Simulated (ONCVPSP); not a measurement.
# Pseudopotential generation for Ga: ONCV, PBE

Aim: build the potential from the settings below, then test how well it stands in for the atom: other configurations, scattering, ghost states and the plane-wave cutoff that it needs.

Program: ONCVPSP 4.0.1.1 (patched build). Reference atom: PBE, scalar-relativistic, spherical and spin-unpolarised. All values are calculated.

## (1) Starting point

The settings as typed:

```json
{"element": "gallium (Ga, Z = 31)", "type": "optimised norm-conserving Vanderbilt (ONCV)", "frozen core": "[Ar]", "valence charge": "13", "reference configuration": "3d10 4s2 4p1", "partial waves": "4s: rc 1.95 bohr, ncon 4, nbas 8, qcut 4.1 1/bohr, 2 projectors, debl 0.5 Ha; 4p: rc 2.55 bohr, ncon 4, nbas 8, qcut 3.9 1/bohr, 2 projectors, debl 2.8 Ha; 3d: rc 0.80 bohr, ncon 3, nbas 8, qcut 15.8 1/bohr, 2 projectors, debl 2.6 Ha", "local potential": "polynomial inside 0.75 bohr (lpopt 4, dvloc0 0 Ha)", "core correction": "not asked for"}
```

## (2) Generating the potential

Contents of Ga.dat:

```
# ATOM AND REFERENCE CONFIGURATION
# atsym  z   nc   nv     iexc    psfile
  Ga 31.00    5    3        4      upf
#
#   n    l    f
    1    0    2.00
    2    0    2.00
    2    1    6.00
    3    0    2.00
    3    1    6.00
    3    2   10.00
    4    0    2.00
    4    1    1.00
#
# PSEUDOPOTENTIAL AND OPTIMIZATION
# lmax
    2
#
#   l,   rc,      ep,       ncon, nbas, qcut
    0    1.95    0.00    4    8    4.10
    1    2.55    0.00    4    8    3.90
    2    0.80    0.00    3    8   15.80
#
# LOCAL POTENTIAL
# lloc, lpopt,  rc(5),   dvloc0
    4    4    0.75    0.00
#
# VANDERBILT-KLEINMAN-BYLANDER PROJECTORs
# l, nproj, debl
    0    2    0.50
    1    2    2.80
    2    2    2.60
#
# MODEL CORE CHARGE
# icmod, fcfact, rcfact
    0    0.00    0.00
#
# LOG DERIVATIVE ANALYSIS
# epsh1, epsh2, depsh
   -2.00    5.00    0.02
#
# OUTPUT GRID
# rlmax, drl
    6.00    0.01
#
# TEST CONFIGURATIONS
# ncnf
    4
# nvcnf
#   n    l    f
    3
    3    2   10.00
    4    0    2.00
    4    1    0.00
#
    3
    3    2   10.00
    4    0    1.00
    4    1    0.00
#
    3
    3    2   10.00
    4    0    0.00
    4    1    0.00
#
    3
    3    2   10.00
    4    0    2.00
    4    1    0.50
#
```

Started as:

```
$ oncvpsp.x < Ga.dat > Ga.out
```

What the program wrote to Ga.out (without the consistency checks and plot data):

```text
ONCVPSP  (Optimized Norm-Conservinng Vanderbilt PSeudopotential)
scalar-relativistic version 4.0.1.1, modified

#   n    l    f        energy (Ha)
    1    0    2.00    -3.7594425E+02
    2    0    2.00    -4.6389588E+01
    2    1    6.00    -4.0381495E+01
    3    0    2.00    -5.4435284E+00
    3    1    6.00    -3.6330117E+00
    3    2   10.00    -7.0391502E-01
    4    0    2.00    -3.2885947E-01
    4    1    1.00    -9.4783800E-02

Reference configufation results
  iterations    31
  all-electron total energy (Ha)   -1.94393780D+03

Begin loop to  construct optimized pseudo wave functions
and semi-local pseudopoentials for all angular momenta

   Wellstate for l =  0  n =  5
     eigenvalue =   0.1711
     asymptotic potential =   0.6711
     half-point radius =  7.2162

Calculating optimized projector #   1

 for l=   0

    Fraction of norm inside rc  0.381228
    Optimizing pswf for qcut=   4.11 a_B^-1,  ecut=   8.43 Ha
    Residual kinetic energy error=  2.20D-04 Ha

    Energy error per electron        Cutoff
         Ha          eV             Ha
         0.01000     0.27211        4.72
         0.00100     0.02721        6.96
         0.00010     0.00272       12.98
         0.00001     0.00027       41.37

Calculating optimized projector #   2

 for l=   0

    Fraction of norm inside rc  0.112659
    Optimizing pswf for qcut=   4.11 a_B^-1,  ecut=   8.43 Ha
    Residual kinetic energy error=  1.18D-04 Ha

    Energy error per electron        Cutoff
         Ha          eV             Ha
         0.01000     0.27211        3.98
         0.00100     0.02721        6.49
         0.00010     0.00272        8.97
         0.00001     0.00027       26.00

   Wellstate for l =  1  n =  7
     eigenvalue =   2.7052
     asymptotic potential =   3.2052
     half-point radius =  4.9211

Calculating optimized projector #   1

 for l=   1

    Fraction of norm inside rc  0.329422
    Optimizing pswf for qcut=   3.91 a_B^-1,  ecut=   7.63 Ha
    Residual kinetic energy error=  1.17D-05 Ha

    Energy error per electron        Cutoff
         Ha          eV             Ha
         0.01000     0.27211        1.32
         0.00100     0.02721        2.37
         0.00010     0.00272        5.61
         0.00001     0.00027        7.92

Calculating optimized projector #   2

 for l=   1

    Fraction of norm inside rc  0.159385
    Optimizing pswf for qcut=   3.91 a_B^-1,  ecut=   7.63 Ha
    Residual kinetic energy error=  1.15D-03 Ha

    Energy error per electron        Cutoff
         Ha          eV             Ha
         0.01000     0.27211        5.89
         0.00100     0.02721        7.77
         0.00010     0.00272       31.75
         0.00001     0.00027       40.90

   Wellstate for l =  2  n =  4
     eigenvalue =   1.8961
     asymptotic potential =   2.3961
     half-point radius =  1.9492

Calculating optimized projector #   1

 for l=   2

    Fraction of norm inside rc  0.592907
    Optimizing pswf for qcut=  15.80 a_B^-1,  ecut= 124.89 Ha
    Residual kinetic energy error=  2.15D-04 Ha

    Energy error per electron        Cutoff
         Ha          eV             Ha
         0.01000     0.27211       98.29
         0.00100     0.02721      113.44
         0.00010     0.00272      202.48
         0.00001     0.00027      565.50

Calculating optimized projector #   2

 for l=   2

    Fraction of norm inside rc  0.101328
    Optimizing pswf for qcut=  15.80 a_B^-1,  ecut= 124.89 Ha
    Residual kinetic energy error=  1.29D-04 Ha

    Energy error per electron        Cutoff
         Ha          eV             Ha
         0.01000     0.27211       92.05
         0.00100     0.02721      111.20
         0.00010     0.00272      127.21
         0.00001     0.00027      247.77

Construct Vanderbilt / Kleinmman-Bylander projectors

B matrix Hermiticity error, ll=   0
   1   2    1.7275E-05

  Orthonormal projector coefficients  9.0364E+00  7.6083E-01

B matrix Hermiticity error, ll=   1
   1   2    6.0592E-05

  Orthonormal projector coefficients  6.6259E+00  4.7110E-01

B matrix Hermiticity error, ll=   2
   1   2    5.1903E-04

  Orthonormal projector coefficients -2.2514E+01 -5.7880E+00

Pseudoatom total energy  -76.315255

Diagnostic tests using Vanderbilt-Kleinman-Bylander pseudopotentials
  1 or more projectors used as specified by nproj input data

   l    rcore       rmatch      e in        delta e   norm test  slope test

   0   1.9581979   2.0176530  -0.3288595  -0.0000013   1.0000283   1.0000517
   0   1.9581979   2.0176530   0.1711405   0.0000010   1.0000895   1.0000895

   1   2.5631010   2.6409222  -0.0947838  -0.0000001   1.0000060   1.0000227
   1   2.5631010   2.6409222   2.7052162   0.0000340   1.0001902   1.0001902

   2   0.8030775   0.8274607  -0.7039150  -0.0002177   1.0001605   0.9999591
   2   0.8030775   0.8274607   1.8960850  -0.0001141   1.0004509   1.0004509

 Testing for bound ghosts
   n   l    E NL Schr. Eq   E Basis Diag.   E Cutoff

       0                       -3.691926     68.00  WARNING - GHOST(-)
   1   0       -0.328861       -0.324530     68.00

   2   1       -0.094784       -0.088344     45.82

   3   2       -0.704133       -0.676057    533.55

 Testing for highly-localized positive-energy ghosts
       l    <radius>/rc     E Basis Diag.   E Cutoff

       1        0.366221        3.239528     45.82  WARNING - GHOST(+)

Test configuration 0

   n   l     f        eae           eps        diff
   1   0  2.0000 -375.94425129
   2   0  2.0000  -46.38958798
   2   1  6.0000  -40.38149478
   3   0  2.0000   -5.44352838
   3   1  6.0000   -3.63301169
   3   2 10.0000   -0.70391502   -0.70413276   -2.18D-04
   4   0  2.0000   -0.32885947   -0.32886078   -1.32D-06
   4   1  1.0000   -0.09478380   -0.09478391   -1.14D-07

    Total energies and differences
      AE_ref= -1.94393780D+03  AE_tst= -1.94393780D+03  dif=  0.00D+00
      PS_ref= -7.63152551D+01  PS_tst= -7.63152551D+01  dif=  9.95D-14
      PSP excitation error= -9.95D-14

Test configuration 1

   n   l     f        eae           eps        diff
   1   0  2.0000 -376.25088414
   2   0  2.0000  -46.69347132
   2   1  6.0000  -40.68571976
   3   0  2.0000   -5.74784119
   3   1  6.0000   -3.93746457
   3   2 10.0000   -1.00775638   -1.00704567    7.11D-04
   4   0  2.0000   -0.60019325   -0.60028528   -9.20D-05

    Total energies and differences
      AE_ref= -1.94393780D+03  AE_tst= -1.94372876D+03  dif=  2.09D-01
      PS_ref= -7.63152551D+01  PS_tst= -7.61061793D+01  dif=  2.09D-01
      PSP excitation error= -3.85D-05

Test configuration 2

   n   l     f        eae           eps        diff
   1   0  2.0000 -376.70002363
   2   0  2.0000  -47.13262576
   2   1  6.0000  -41.12570041
   3   0  2.0000   -6.19075951
   3   1  6.0000   -4.38038008
   3   2 10.0000   -1.44638641   -1.44178090    4.61D-03
   4   0  1.0000   -0.95804225   -0.95716591    8.76D-04

    Total energies and differences
      AE_ref= -1.94393780D+03  AE_tst= -1.94295231D+03  dif=  9.85D-01
      PS_ref= -7.63152551D+01  PS_tst= -7.53298742D+01  dif=  9.85D-01
      PSP excitation error=  1.10D-04

Test configuration 3

psatom: WARNING lschvkbb convergence error n,l,iter=   2   1   4
ea(ii),et,emin,emax -1.031036E-01 -1.134139E-01 -1.134139E-01 -1.134139E-01
run_config: WARNING for fully non-local PS atom, stg. 1
 WARNING no output for configuration 4

Test configuration 4

   n   l     f        eae           eps        diff
   1   0  2.0000 -376.08603799
   2   0  2.0000  -46.53045542
   2   1  6.0000  -40.52248217
   3   0  2.0000   -5.58454472
   3   1  6.0000   -3.77408849
   3   2 10.0000   -0.84483076   -0.84470879    1.22D-04
   4   0  2.0000   -0.45671221   -0.45674685   -3.46D-05
   4   1  0.5000   -0.20660640   -0.20661365   -7.25D-06

    Total energies and differences
      AE_ref= -1.94393780D+03  AE_tst= -1.94386319D+03  dif=  7.46D-02
      PS_ref= -7.63152551D+01  PS_tst= -7.62406333D+01  dif=  7.46D-02
      PSP excitation error= -9.68D-06
```

Run time: 5.2 s. Hardware: 1 thread of Neoverse-N1, shared host.

All-electron and pseudo partial waves u(r) = r·R(r), from the program's wave files:

| r (bohr) | 4p AE | 4p PS |
| --- | --- | --- |
| 0.128 | 0.1193 | 0.0038 |
| 0.255 | -0.0305 | 0.0148 |
| 0.382 | -0.1710 | 0.0329 |
| 0.510 | -0.2057 | 0.0578 |
| 0.638 | -0.1610 | 0.0890 |
| 0.765 | -0.0779 | 0.1255 |
| 0.893 | 0.0186 | 0.1671 |
| 1.020 | 0.1130 | 0.2118 |
| 1.148 | 0.2003 | 0.2590 |
| 1.275 | 0.2765 | 0.3062 |
| 1.402 | 0.3417 | 0.3522 |
| 1.530 | 0.3968 | 0.3961 |
| 1.658 | 0.4420 | 0.4364 |
| 1.785 | 0.4781 | 0.4717 |
| 1.912 | 0.5064 | 0.5014 |
| 2.040 | 0.5279 | 0.5250 |
| 2.168 | 0.5433 | 0.5421 |
| 2.295 | 0.5533 | 0.5530 |
| 2.422 | 0.5587 | 0.5587 |
| 2.550 | 0.5602 | 0.5602 |
| 2.678 | 0.5583 | 0.5583 |
| 2.805 | 0.5536 | 0.5536 |
| 2.932 | 0.5465 | 0.5465 |
| 3.060 | 0.5374 | 0.5374 |
| 3.188 | 0.5267 | 0.5267 |
| 3.315 | 0.5148 | 0.5148 |

## (3) Transferability, from the output's test configurations

1 test gave no usable energy difference (3d10 4s0 4p0).

Energies count from the reference configuration 3d10 4s2 4p1; the error is all-electron less pseudo.

```csv
valence configuration,charge,ΔE all-electron (eV),error AE − PS (meV)
3d10 4s2 4p0,+1,5.688,-1.0
3d10 4s1 4p0,+2,26.817,+3.0
3d10 4s2 4p0.5,+0.5,2.030,-0.3
```

## (4) Does it scatter like the atom?

Taken from the files of the generation run. The phase is arctan(r·R′/R) of the radial function R, unwrapped, with energies in Ha. A pole is an energy at which the radial function vanishes at the test radius. The pseudo phase is shifted by a multiple of π to meet the all-electron one at the reference energy. Levels narrower than the energy grid can be missing from the poles. The last column is the largest difference on the grid between −0.5 and +0.5 Ha.

| channel | radius (bohr) | reference (Ha) | poles AE | poles PS | window around the reference with phases within 0.05 rad (Ha) | largest difference near zero (rad) |
| --- | --- | --- | --- | --- | --- | --- |
| s | 1.98 | -0.33 | 1.40 | 1.40 | below 3.4 | 0.000 |
| p | 2.59 | -0.09 | 0.78, 4.54 | 0.77, 3.25, 4.68 | below 3.2 | 0.001 |
| d | 0.81 | -0.70 | 3.16 | 3.16 | the whole range | 0.000 |

Phases (rad) along the scan:

| E (Ha) | p AE | p PS | s AE | s PS |
| --- | --- | --- | --- | --- |
| -1.98 | 1.307 | 1.307 | 1.104 | 1.103 |
| -1.62 | 1.264 | 1.263 | 0.982 | 0.981 |
| -1.26 | 1.193 | 1.192 | 0.752 | 0.752 |
| -0.90 | 1.054 | 1.053 | 0.264 | 0.264 |
| -0.54 | 0.667 | 0.666 | -0.507 | -0.507 |
| -0.18 | -0.545 | -0.545 | -1.025 | -1.025 |
| 0.18 | -1.262 | -1.262 | -1.270 | -1.270 |
| 0.54 | -1.486 | -1.488 | -1.403 | -1.403 |
| 0.90 | -1.609 | -1.610 | -1.488 | -1.488 |
| 1.26 | -1.716 | -1.720 | -1.550 | -1.550 |
| 1.62 | -1.873 | -1.880 | -1.602 | -1.602 |
| 1.98 | -2.300 | -2.320 | -1.650 | -1.651 |
| 2.34 | -3.724 | -3.736 | -1.701 | -1.704 |
| 2.70 | -4.336 | -4.336 | -1.761 | -1.768 |
| 3.06 | -4.508 | -4.515 | -1.844 | -1.862 |
| 3.42 | -4.590 | -7.710 | -1.979 | -2.028 |
| 3.78 | -4.641 | -7.771 | -2.252 | -2.428 |
| 4.14 | -4.678 | -7.809 | -2.914 | -3.404 |
| 4.50 | -4.709 | -7.840 | -3.790 | -4.112 |
| 4.86 | -4.738 | -7.867 | -4.202 | -4.370 |

## (5) Plane-wave cutoff and ghosts

From the same output: the cutoffs (Ha) at which the residual kinetic energy of the hardest occupied pseudo-wave falls to 1 and 0.1 mHa per electron are 113 Ha and 202 Ha.

The program's own ghost test: GHOST(-) flagged for s at -100.5 eV; GHOST(+) flagged for p at 88.2 eV.

Cutoff (Ha) at which the first wave of each channel reaches a given error (Ha per electron):

| error | s | p | d |
| --- | --- | --- | --- |
| 1.0e-02 | 4.7 | 1.3 | 98.3 |
| 3.2e-03 | 5.9 | 1.7 | 106.6 |
| 1.0e-03 | 7.0 | 2.4 | 113.4 |
| 3.2e-04 | 8.1 | 3.9 | 122.2 |
| 1.0e-04 | 13.0 | 5.6 | 202.5 |
| 3.2e-05 | 32.0 | 6.8 | 407.3 |
| 1.0e-05 | 41.4 | 7.9 | 565.5 |

## (6) Outcome

| quantity | value |
| --- | --- |
| cutoffs for 1 and 0.1 mHa per electron, occupied waves | 113 Ha and 202 Ha |
| bound ghosts | s at -100.46 eV |
| GHOST(+) flags | p at 88 eV |
| largest test error (AE − PS) | +3.0 meV, for 3d10 4s1 4p0 (1 test unsolved) |
| largest phase difference near zero energy, channels read | 0.001 rad |

What this shows: A bound ghost (s) makes it unfit for use: electrons can fall into a state that the atom doesn't have. By total energies transferability is very good where solved: the largest error is 3.0 meV on 26.8 eV, for 3d10 4s1 4p0. Atomic tests can pass in spite of a ghost, since they solve only for the levels asked. Of the tests 1 gave no usable energy difference, which is a warning in itself. The potential is very hard: the looser tolerance needs 113 Ha. At the looser tolerance the 3d wave is the slowest; 4s needs 7 Ha. Near zero energy the phases of the channels with partial waves agree within 0.001 rad. The program also flags highly localised states, GHOST(+) (p). These are tests on the free atom; a crystal test is still owed.
